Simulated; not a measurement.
# SrCd3Cl4: what a guessed cell relaxes into, part 3 of 3

The task: take a trial cell of SrCd3Cl4 to zero force and stress.

DFT PBE, scalar-relativistic, plane waves, PAW. The steps go on from the part before.

**4. Final relaxation**

The end of the coarse run is made exact in the group found at a tolerance of 0.06 Å and reduced to its primitive cell.

File input.yaml:

```yaml
crystal:
  lattice:
    - [-3.7199522671, 3.7199522671, 3.7199522671]
    - [3.7199522671, -3.7199522671, 3.7199522671]
    - [3.7199522671, 3.7199522671, -3.7199522671]
  atoms:
    - { symbol: Sr, position: [0.0, 0.0, 0.0] }
    - { symbol: Cd, position: [0.0, 0.5, 0.5] }
    - { symbol: Cd, position: [0.5, 0.0, 0.5] }
    - { symbol: Cd, position: [0.5, 0.5, 0.0] }
    - { symbol: Cl, position: [0.5, 0.5, 0.5] }
    - { symbol: Cl, position: [0.0, 0.0, 0.5] }
    - { symbol: Cl, position: [0.0, 0.5, 0.0] }
    - { symbol: Cl, position: [0.5, 0.0, 0.0] }
basis:
  ecutwfc: 420
kpoints:
  mp_grid: { grid: [8, 8, 8] }
hamiltonian:
  xc: pbe
scf:
  occupations: { method: gaussian, width: 0.1 }
output:
  forces: true
  stress: true
  eigenvalues: true
relax:
  adjacent_minimum: "off"
  f_tol: 0.01
  max_steps: 80
  cell: { stress_tol: 0.05 }
```

Run with:

```sh
dft run input.yaml --threads 1 --pin off --max-ram 2560MiB --backend cpu --events-out ev --progress --plain --runs-dir out
```

Standard output:

```text
Warning: RAYON_NUM_THREADS=1 ignored (pool sized by the plan → 1); use --threads N
Engine: dft, x86_64-unknown-linux-gnu
Pseudopotentials: kind: paw
Pseudopotential: Sr, paw, valence charge 10, recommended cutoff 420 eV (normal), Sr.paw
Pseudopotential: Cd, paw, valence charge 20, recommended cutoff 420 eV (normal), Cd.paw
Pseudopotential: Cl, paw, valence charge 7, recommended cutoff 420 eV (normal), Cl.paw
Functional definition: PBE
  parameter kappa = 0.804
  parameter beta = 0.06672455060314922
  exchange = pbe_x(kappa = kappa, mu = beta*pi^2/3)
  correlation = pbe_c(beta = beta)
Crystal: 8 atoms, lattice volume = 205.907 Å³
Basis set: ecut = 420 eV, 4093 PW (Γ), exchange–correlation on 90×90×90 points (8 copies of the dense FFT grid, shifted against one another)
Bands: 59, of which v1, the nominal top of the filled ones, is band 49 counted from 1 (48 counted from 0)
Symmetry: 48 space group operations
Space group: Im-3m (ITA 229), of the structure as read, at distance tolerance 5.9e-5 Å
k-points: 29 of 512
Non-local potential: Sr, projectors of the file, l = 0: 3, l = 1: 2, l = 2: 2
Non-local potential: Cd, projectors of the file, l = 0: 3, l = 1: 2, l = 2: 2, l = 3: 1
Non-local potential: Cl, projectors of the file, l = 0: 2, l = 1: 2, l = 2: 2
PAW form: soft (Blöchl's): semilocal exchange-correlation on the pseudo side does not see the compensation charge
PAW one-centre angular grid: Sr, 110 points (default); XC on 64 Gauss nodes
PAW one-centre angular grid: Cd, 590 points (default); XC on 64 Gauss nodes
PAW one-centre angular grid: Cl, 110 points (default); XC on 64 Gauss nodes
Initial density: superposition of atomic densities (neutral atoms: chi_scale 0, normalization atom), corrected by the library's trained network
Initial wavefunctions: pseudopotential atomic-orbital guess
Functional: x = pbe(κ = 0.804, μ = 0.2195149727645171), c = pbe(β = 0.06672455060314922)
SCF iter   1: F=—  HF=-32632.569729 eV  |F-HF|=—  |Δ(HF+E_count)|=         —  Δρ=1.21e-3  dr2=4.69e-3  ethr=1.77e-3  ⟨swp⟩=7.6  Hψ=6916  notcnv=0  defer=9
preconditioner: auto → Kerker (q_TF=auto, 2.411 Å⁻¹)  [metal: Δε(μ)=0.006 eV  Ē_g=11.317 eV  σ=0.100 eV  W_gap=0.04  n_scr=54 (ndim 8)  ℏωp=22.0 eV  f_vac=0.000  D(μ)=8.48/eV (n_scr^D=78)]
SCF iter   2: F=—  HF=-32632.577012 eV  |F-HF|=—  |Δ(HF+E_count)|=   7.28e-3  Δρ=6.82e-4  dr2=8.88e-4  ethr=4.79e-6  ⟨swp⟩=3.1  Hψ=3571  notcnv=0  defer=9
SCF iter   3: F=—  HF=-32632.577090 eV  |F-HF|=—  |Δ(HF+E_count)|=   7.81e-5  Δρ=3.53e-4  dr2=3.55e-4  ethr=9.06e-7  ⟨swp⟩=1.1  Hψ=1670  notcnv=0  defer=9
SCF iter   4: F=—  HF=-32632.577113 eV  |F-HF|=—  |Δ(HF+E_count)|=   2.26e-5  Δρ=9.16e-5  dr2=4.34e-5  ethr=3.62e-7  ⟨swp⟩=2.4  Hψ=2328  notcnv=0  defer=9
SCF iter   5: F=—  HF=-32632.577284 eV  |F-HF|=—  |Δ(HF+E_count)|=   1.71e-4  Δρ=3.23e-5  dr2=7.24e-6  ethr=4.43e-8  ⟨swp⟩=2.0  Hψ=2406  notcnv=0  defer=9
SCF iter   6: F=—  HF=-32632.577283 eV  |F-HF|=—  |Δ(HF+E_count)|=   9.49e-7  Δρ=2.39e-5  dr2=3.95e-6  ethr=7.39e-9  ⟨swp⟩=2.0  Hψ=2565  notcnv=0  defer=9
SCF iter   7: F=—  HF=-32632.577282 eV  |F-HF|=—  |Δ(HF+E_count)|=   6.88e-7  Δρ=1.67e-5  dr2=2.18e-6  ethr=4.03e-9  ⟨swp⟩=1.0  Hψ=1637  notcnv=0  defer=9
SCF iter   8: F=—  HF=-32632.577281 eV  |F-HF|=—  |Δ(HF+E_count)|=   6.82e-7  Δρ=8.32e-6  dr2=5.67e-7  ethr=2.23e-9  ⟨swp⟩=2.0  Hψ=1875  notcnv=0  defer=9
SCF iter   9: F=-32632.577281 eV  HF=-32632.577281 eV  |F-HF|=2.65e-8  |Δ(HF+E_count)|=   2.23e-7  Δρ=2.21e-6  dr2=3.35e-8  ethr=1.02e-10  ⟨swp⟩=9.2  Hψ=8429  notcnv=0
SCF 1 converged in 9 iterations: F = -32632.577281 eV  dr2 = 3.35e-8
relax step   1: F+E_penalty+E_count = -32632.57728120 eV  Δ(F+E_penalty+E_count) = +0.000e0 eV  max|allowed force component| = 6.121e-29 eV/Å  Δτ_max = 0.0000 Å  P = -0.105 GPa  Ω = 205.907 Å³  (9 SCF iters, dr2 threshold 1.00e-7 eV, accepted)
Crystal: 8 atoms, lattice volume = 205.339 Å³
Initial density: handed on by an earlier stage of this run
Initial wavefunctions: those handed on with the density
iter 1 solved again at ethr=2.03e-7 eV; its pass at ethr=3.10e-3 eV (dr2=1.99e-4 eV) is discarded
SCF iter   1: F=—  HF=-32632.577493 eV  |F-HF|=—  |Δ(HF+E_count)|=         —  Δρ=1.39e-4  dr2=1.08e-4  ethr=2.03e-7  ⟨swp⟩=2.0  Hψ=6706  notcnv=0
preconditioner: auto → Kerker (q_TF=auto, 2.412 Å⁻¹)  [metal: Δε(μ)=0.006 eV  Ē_g=11.321 eV  σ=0.100 eV  W_gap=0.03  n_scr=54 (ndim 8)  ℏωp=22.0 eV  f_vac=0.000  D(μ)=8.51/eV (n_scr^D=78)]
SCF iter   2: F=—  HF=-32632.577464 eV  |F-HF|=—  |Δ(HF+E_count)|=   2.91e-5  Δρ=7.92e-5  dr2=3.98e-5  ethr=1.11e-7  ⟨swp⟩=1.3  Hψ=1730  notcnv=0
SCF iter   3: F=—  HF=-32632.577431 eV  |F-HF|=—  |Δ(HF+E_count)|=   3.32e-5  Δρ=2.98e-5  dr2=6.25e-6  ethr=4.06e-8  ⟨swp⟩=2.0  Hψ=2045  notcnv=0
SCF iter   4: F=—  HF=-32632.577598 eV  |F-HF|=—  |Δ(HF+E_count)|=   1.67e-4  Δρ=1.46e-5  dr2=1.03e-6  ethr=6.38e-9  ⟨swp⟩=2.1  Hψ=2723  notcnv=0
SCF iter   5: F=—  HF=-32632.577598 eV  |F-HF|=—  |Δ(HF+E_count)|=   2.31e-7  Δρ=6.77e-6  dr2=2.03e-7  ethr=1.05e-9  ⟨swp⟩=2.2  Hψ=2824  notcnv=0
SCF iter   6: F=-32632.577598 eV  HF=-32632.577598 eV  |F-HF|=1.03e-8  |Δ(HF+E_count)|=   6.72e-8  Δρ=2.13e-6  dr2=2.27e-8  ethr=2.81e-11  ⟨swp⟩=4.0  Hψ=7334  notcnv=0
SCF 2 converged in 6 iterations: F = -32632.577598 eV  dr2 = 2.27e-8
relax step   2: F+E_penalty+E_count = -32632.57759789 eV  Δ(F+E_penalty+E_count) = -3.167e-4 eV  max|allowed force component| = 5.638e-29 eV/Å  Δτ_max = 0.0000 Å  P = -0.027 GPa  Ω = 205.339 Å³  energy of the carried Pulay correction = +8.185e-5 eV  (6 SCF iters, dr2 threshold 2.75e-8 eV, accepted)
Initial wavefunctions: pseudopotential atomic-orbital guess (no wavefunctions were taken with the density)
iter 1 solved again at ethr=1.46e-6 eV; its pass at ethr=3.10e-3 eV (dr2=1.43e-3 eV) is discarded
SCF iter   1: F=—  HF=-32632.577348 eV  |F-HF|=—  |Δ(HF+E_count)|=         —  Δρ=5.34e-6  dr2=3.22e-8  ethr=1.46e-6  ⟨swp⟩=3.0  Hψ=11115  notcnv=0
eigensolver tolerance schedule: the retry pair's looser diagonalisation over-reported the residual by 44432.66 of it (diagonalisation noise at an unbounded share of the residual, at the tolerance the schedule requests for it); recorded, not acted on — ethr = c·dr2/N_el stays at c = 1.0e-1
preconditioner: auto → Kerker (q_TF=auto, 2.412 Å⁻¹)  [metal: Δε(μ)=0.006 eV  Ē_g=11.322 eV  σ=0.100 eV  W_gap=0.03  n_scr=54 (ndim 8)  ℏωp=22.0 eV  f_vac=0.000  D(μ)=8.50/eV (n_scr^D=78)]
SCF iter   2: F=—  HF=-32632.577514 eV  |F-HF|=—  |Δ(HF+E_count)|=   1.65e-4  Δρ=2.97e-6  dr2=1.93e-8  ethr=3.28e-11  ⟨swp⟩=4.7  Hψ=5302  notcnv=0
SCF iter   3: F=—  HF=-32632.577514 eV  |F-HF|=—  |Δ(HF+E_count)|=  4.73e-11  Δρ=1.46e-6  dr2=9.87e-9  ethr=1.97e-11  ⟨swp⟩=1.0  Hψ=1711  notcnv=0
SCF iter   4: F=—  HF=-32632.577514 eV  |F-HF|=—  |Δ(HF+E_count)|=   1.70e-9  Δρ=6.87e-7  dr2=2.41e-9  ethr=1.01e-11  ⟨swp⟩=2.2  Hψ=2550  notcnv=0
SCF iter   5: F=—  HF=-32632.577514 eV  |F-HF|=—  |Δ(HF+E_count)|=  7.35e-10  Δρ=3.48e-7  dr2=4.22e-10  ethr=2.46e-12  ⟨swp⟩=3.0  Hψ=3112  notcnv=0
SCF iter   6: F=-32632.577514 eV  HF=-32632.577514 eV  |F-HF|=4.73e-11  |Δ(HF+E_count)|=  1.13e-10  Δρ=1.28e-7  dr2=5.64e-11  ethr=1.00e-12  ⟨swp⟩=5.1  Hψ=6798  notcnv=0
SCF 3 converged in 6 iterations: F = -32632.577514 eV  dr2 = 5.64e-11
relax step   3: F+E_penalty+E_count = -32632.57751362 eV  Δ(F+E_penalty+E_count) = +8.426e-5 eV  max|allowed force component| = 5.039e-29 eV/Å  Δτ_max = 0.0000 Å  P = -0.027 GPa  Ω = 205.339 Å³  stress off target by 2.73e-2 GPa  SCF on the basis re-selected at this cell (its energy is not comparable with the rows above)  (6 SCF iters)
basis re-selected at this cell: Δ(F+E_penalty+E_count) = +8.426e-5 eV, ΔP = +0.000 GPa vs the last step (what re-selecting the basis moved, of the pressure what is left beyond the Pulay correction that the steps carried, after the strain that the cell walked since its last selection, with what the two solves' SCF thresholds leave and, on support functions, any second-order correction that the steps lacked; it is no measure of the basis error at this ecutwfc). This SCF's stress stands 2.73e-2 GPa from its target on what of the cell is left free (relax.cell.stress_tol is 5.00e-2 GPa) and its largest allowed force component is 5.04e-29 eV/Å (relax.f_tol is 1.00e-2 eV/Å): within both
SCF converged after 6 iterations
Free energy (F): -32632.577514 eV
Harris-Foulkes:  -32632.577514 eV  (|F-HF|=4.73e-11)
Internal energy: -32632.535015 eV  (E = F + TS)
E sigma→0 (E₀):  -32632.556265 eV
Entropy (-TS):   -0.042498 eV (-5.312 meV/atom)
Fermi energy:    7.792076 eV
--- Per-component energies (eV) ---
  E_band       = -1632.256846
  E_kinetic    = 2402.591285
  E_local      = -12892.809120  (includes V_loc(G=0)·N_el)
  E_nonlocal   = 414.322473
  E_hartree    = 5703.608767
  E_xc         = -1129.472196
  E_vxc        = -1311.280678  (∫ρ·V_xc dr)
  E_paw        = -17582.621869  (= ΣΔE_a)
  E_vpaw       = -1652.298805  (= ΣTr[D̂ρ^β])
  E_aug_tail   = 0.000403  (compensation charges beyond the density's cutoff)
  E_ewald      = -9548.154758
  E_smearing   = -0.042498  (= −TS)
  E_closure    = 0.000000  (closes the sum)
  Σ components = -32632.577514   (vs F -32632.577514, Δ=0.00e0)
--- Forces (eV/Å), atoms counted from 1 ---
  atom   1  Sr     0.00000000    -0.00000000     0.00000000
  atom   2  Cd     0.00000000    -0.00000000     0.00000000
  atom   3  Cd     0.00000000     0.00000000     0.00000000
  atom   4  Cd     0.00000000     0.00000000     0.00000000
  atom   5  Cl     0.00000000    -0.00000000    -0.00000000
  atom   6  Cl     0.00000000    -0.00000000     0.00000000
  atom   7  Cl     0.00000000     0.00000000     0.00000000
  atom   8  Cl     0.00000000    -0.00000000     0.00000000
  max |Σ_I F_I| component: 1.60e-28 eV/Å
--- Stress (GPa, compression-positive) ---
       -0.027289       0.000000      -0.000000
        0.000000      -0.027289       0.000000
       -0.000000      -0.000000      -0.027289
  P = ⅓ Tr σ = -0.0273 GPa (-0.273 kbar)
--- Band table (eV; the first three rows and the last of 29) ---
  k-point 0: bands = ["-94.3420", "-94.3419", "-94.3419", "-55.4317", "-55.4317", "-55.4317", "-55.3956", "-55.3956", "-55.3956", "-55.3942", "-55.3942", "-55.3942", "-28.4906", "-10.4633", "-10.4633", "-10.4633", "-7.9754", "-7.5714", "-7.5714", "-7.5714", "-0.3865", "-0.3865", "-0.3539", "-0.2321", "-0.2321", "-0.2321", "-0.2158", "-0.2158", "-0.2158", "-0.1983", "-0.1983", "-0.1481", "-0.1481", "-0.1481", "-0.0094", "3.0383", "3.0383", "3.0383", "3.1132", "3.1132", "3.1132", "4.4977", "4.4977", "4.4977", "4.6919", "5.0167", "5.0167", "5.1723", "6.4350", "6.4350", "10.8007", "11.3113", "11.3113", "11.3113", "11.5602", "11.5602", "12.7126", "12.7126", "12.7126"]
  k-point 1: bands = ["-94.3420", "-94.3419", "-94.3419", "-55.4317", "-55.4317", "-55.4317", "-55.3956", "-55.3956", "-55.3956", "-55.3943", "-55.3943", "-55.3942", "-28.4906", "-10.4697", "-10.4662", "-10.4634", "-7.9520", "-7.5781", "-7.5709", "-7.5642", "-0.3830", "-0.3773", "-0.3503", "-0.2464", "-0.2410", "-0.2409", "-0.2235", "-0.2234", "-0.2200", "-0.2036", "-0.1998", "-0.1582", "-0.1547", "-0.1516", "-0.0226", "2.9880", "3.0389", "3.0705", "3.1299", "3.1402", "3.1707", "4.1022", "4.4321", "4.5139", "4.6286", "4.9680", "5.0012", "5.6575", "6.5861", "6.6301", "10.8474", "11.3487", "11.3498", "11.3922", "11.4501", "11.5442", "12.4446", "12.5487", "12.6863"]
  k-point 2: bands = ["-94.3420", "-94.3419", "-94.3419", "-55.4317", "-55.4317", "-55.4317", "-55.3956", "-55.3954", "-55.3954", "-55.3944", "-55.3944", "-55.3942", "-28.4906", "-10.4850", "-10.4732", "-10.4637", "-7.8897", "-7.6001", "-7.5698", "-7.5468", "-0.3761", "-0.3515", "-0.3386", "-0.3005", "-0.2692", "-0.2636", "-0.2413", "-0.2255", "-0.2217", "-0.2176", "-0.2032", "-0.1841", "-0.1676", "-0.1579", "-0.0565", "2.8890", "2.9789", "3.0083", "3.2633", "3.3308", "3.3739", "3.6033", "4.2533", "4.3992", "4.6153", "4.8258", "4.9621", "6.4119", "6.9940", "7.1106", "10.5776", "10.9306", "11.4414", "11.4425", "11.7543", "11.8933", "11.9271", "12.2596", "12.6174"]
  k-point 28: bands = ["-94.3420", "-94.3420", "-94.3419", "-55.4317", "-55.4317", "-55.4317", "-55.3956", "-55.3956", "-55.3956", "-55.3942", "-55.3942", "-55.3942", "-28.4905", "-10.5036", "-10.5036", "-10.5036", "-7.6513", "-7.6513", "-7.6513", "-7.3721", "-0.4362", "-0.4362", "-0.4362", "-0.3774", "-0.3708", "-0.3708", "-0.3380", "-0.2929", "-0.2929", "-0.2929", "-0.1636", "-0.1636", "-0.1636", "-0.1246", "-0.1246", "1.9600", "1.9600", "2.4161", "3.6157", "3.6157", "3.6157", "4.7337", "4.7337", "4.7337", "5.0048", "5.0048", "5.0048", "8.7679", "8.7679", "8.9790", "9.7340", "9.7340", "9.7340", "10.5516", "10.5516", "10.5516", "12.0698", "12.0698", "13.2536"]
--- Relaxed structure (2 steps of the walk, 2 accepted, 1 SCFs on fresh bases) ---
  F+E_penalty+E_count = -32632.57751362 eV   max|allowed force component| = 5.039e-29 eV/Å   (the final SCF, on the basis selected at the relaxed cell)
  cell:  # Å, volume = 205.3389 Å³
    - [-3.716524909999799, 3.716524909999799, 3.716524909999799]
    - [3.716524909999799, -3.716524909999799, 3.716524909999799]
    - [3.716524909999799, 3.716524909999799, -3.716524909999799]
  atoms:
    - { symbol: Sr, position: [-3.1231052622306753e-37, 9.490448031264212e-37, 7.157335668417349e-37] }
    - { symbol: Cd, position: [-2.9809435092484823e-36, 0.5, 0.5] }
    - { symbol: Cd, position: [0.5, 1.796995161069644e-36, 0.5] }
    - { symbol: Cd, position: [0.5, 0.5, -9.544278455142992e-36] }
    - { symbol: Cl, position: [0.5, 0.5, 0.5] }
    - { symbol: Cl, position: [0.0, 0.0, 0.5] }
    - { symbol: Cl, position: [0.0, 0.5, 0.0] }
    - { symbol: Cl, position: [0.5, 0.0, 0.0] }
```

It took 34 s on 1 thread of Intel Xeon 6975P-C (Granite Rapids), shared host; peak memory 0.6 GiB.

Relaxation path:

| step | E - E(step 1) (eV/cell) | largest force component (eV/Å) | pressure (GPa) | volume (Å³) |
| --- | --- | --- | --- | --- |
| 1 | 0.0000 | 0.0000 | -0.10 | 205.91 |
| 2 | -0.0003 | 0.0000 | -0.03 | 205.34 |
| 3 | -0.0002 | 0.0000 | -0.03 | 205.34 |

Step 1 is the start. Step 3 repeats the geometry before it on a plane-wave basis chosen anew for that cell, so its energy need not be comparable with the rows above.

Lengths and angles in the start's conventional setting:

|  | before | after | change |
| --- | --- | --- | --- |
| a (Å) | 7.440 | 7.433 | -0.1 % |
| b (Å) | 7.440 | 7.433 | -0.1 % |
| c (Å) | 7.440 | 7.433 | -0.1 % |
| volume (Å³/atom) | 25.74 | 25.67 | -0.3 % |
| shortest distance (Å) | 3.222 | 3.219 | -0.1 % |
| space group (0.01 Å) | Im-3m | Im-3m | same |

The run keeps the 48 symmetry operations of the start, so it could not have lowered the symmetry.

**5. Variant: ecutwfc 350 eV**

input.yaml, as its differences from that of step 4:

```diff
@@ -2,5 +2,5 @@
   lattice:
-    - [-3.7199522671, 3.7199522671, 3.7199522671]
-    - [3.7199522671, -3.7199522671, 3.7199522671]
-    - [3.7199522671, 3.7199522671, -3.7199522671]
+    - [-3.71652491, 3.71652491, 3.71652491]
+    - [3.71652491, -3.71652491, 3.71652491]
+    - [3.71652491, 3.71652491, -3.71652491]
   atoms:
@@ -15,3 +15,3 @@
 basis:
-  ecutwfc: 420
+  ecutwfc: "350 eV"
 kpoints:
@@ -24,8 +24,3 @@
   forces: true
+  eigenvalues: true
   stress: true
-  eigenvalues: true
-relax:
-  adjacent_minimum: "off"
-  f_tol: 0.01
-  max_steps: 80
-  cell: { stress_tol: 0.05 }
```

Run with:

```sh
dft run input.yaml --threads 1 --pin off --max-ram 2560MiB --backend cpu --events-out ev --progress --plain --runs-dir out
```

Standard output (excerpt; [...] marks lines left out):

```text
Warning: basis.ecutwfc = 350 eV is below the records' recommended 420 eV, and the density's cutoff is lower with it unless basis.ecutrho_ratio is high enough to keep the records' density cutoff: compare with a run at a higher cutoff
Warning: RAYON_NUM_THREADS=1 ignored (pool sized by the plan → 1); use --threads N
[...]
Pseudopotentials: kind: paw
Pseudopotential: Sr, paw, valence charge 10, recommended cutoff 420 eV (normal), Sr.paw
Pseudopotential: Cd, paw, valence charge 20, recommended cutoff 420 eV (normal), Cd.paw
[...]
  atom   2  Cd    -0.00000000    -0.00000000     0.00000000
  atom   3  Cd     0.00000000     0.00000000     0.00000000
  atom   4  Cd     0.00000000    -0.00000000     0.00000000
  atom   5  Cl    -0.00000000     0.00000000     0.00000000
  atom   6  Cl    -0.00000000     0.00000000    -0.00000000
  atom   7  Cl     0.00000000    -0.00000000     0.00000000
  atom   8  Cl     0.00000000     0.00000000     0.00000000
[...]
--- Stress (GPa, compression-positive) ---
       -0.030122       0.000000      -0.000000
       -0.000000      -0.030122       0.000000
        0.000000      -0.000000      -0.030122
  P = ⅓ Tr σ = -0.0301 GPa (-0.301 kbar)
--- Band table (eV; the first three rows and the last of 29) ---
[...]
```

Run time: 12 s. Hardware: 1 thread of Intel Xeon 6975P-C (Granite Rapids), shared host; peak memory 0.5 GiB.

| run | ending | energy change | pressure (GPa) | gap (eV) | force (eV/Å) | cycles | time |
| --- | --- | --- | --- | --- | --- | --- | --- |
| step 4 | converged | 0 | 0.0 | 0.00 | 0.00 | - | 34 s |
| variant | converged | +1.9 meV/atom | 0.0 | 0.00 | 0.00 | 9 | 12 s |

Changing the cutoff moves the energy by +1.9 meV/atom. The lower cutoff gives the higher energy: the smaller basis describes the state less well. The log warns that the cutoff is under what these potentials recommend, so the shift is basis error.

**6. What came out**

The summary covers parts 1 to 3. Changes of volume or cell count from the first structure of part 1.

| quantity | value |
| --- | --- |
| symmetry at the end (tolerance 0.05 Å) | space group Im-3m (No. 229) |
| conventional cell | a = 7.433 Å, b = 7.433 Å, c = 7.433 Å, α = 90.00°, β = 90.00°, γ = 90.00° |
| volume | 25.67 Å³/atom |
| energy over the elements (uncorrected; H, N, O, F and Cl as molecules) | -0.90 eV/atom |
| gap on the mesh | none (metal) |

What this shows: The space group Im-3m (No. 229) is kept, and the volume per atom shrinks by 22.5 % from the first guess. It lies below the elements, which doesn't yet make it stable: competing phases were not computed in this session. No finished test with a distortion of lower symmetry is shown, so the end may be a saddle point. Spin polarisation is off in the runs that give these values; a magnetic solution could lie lower.
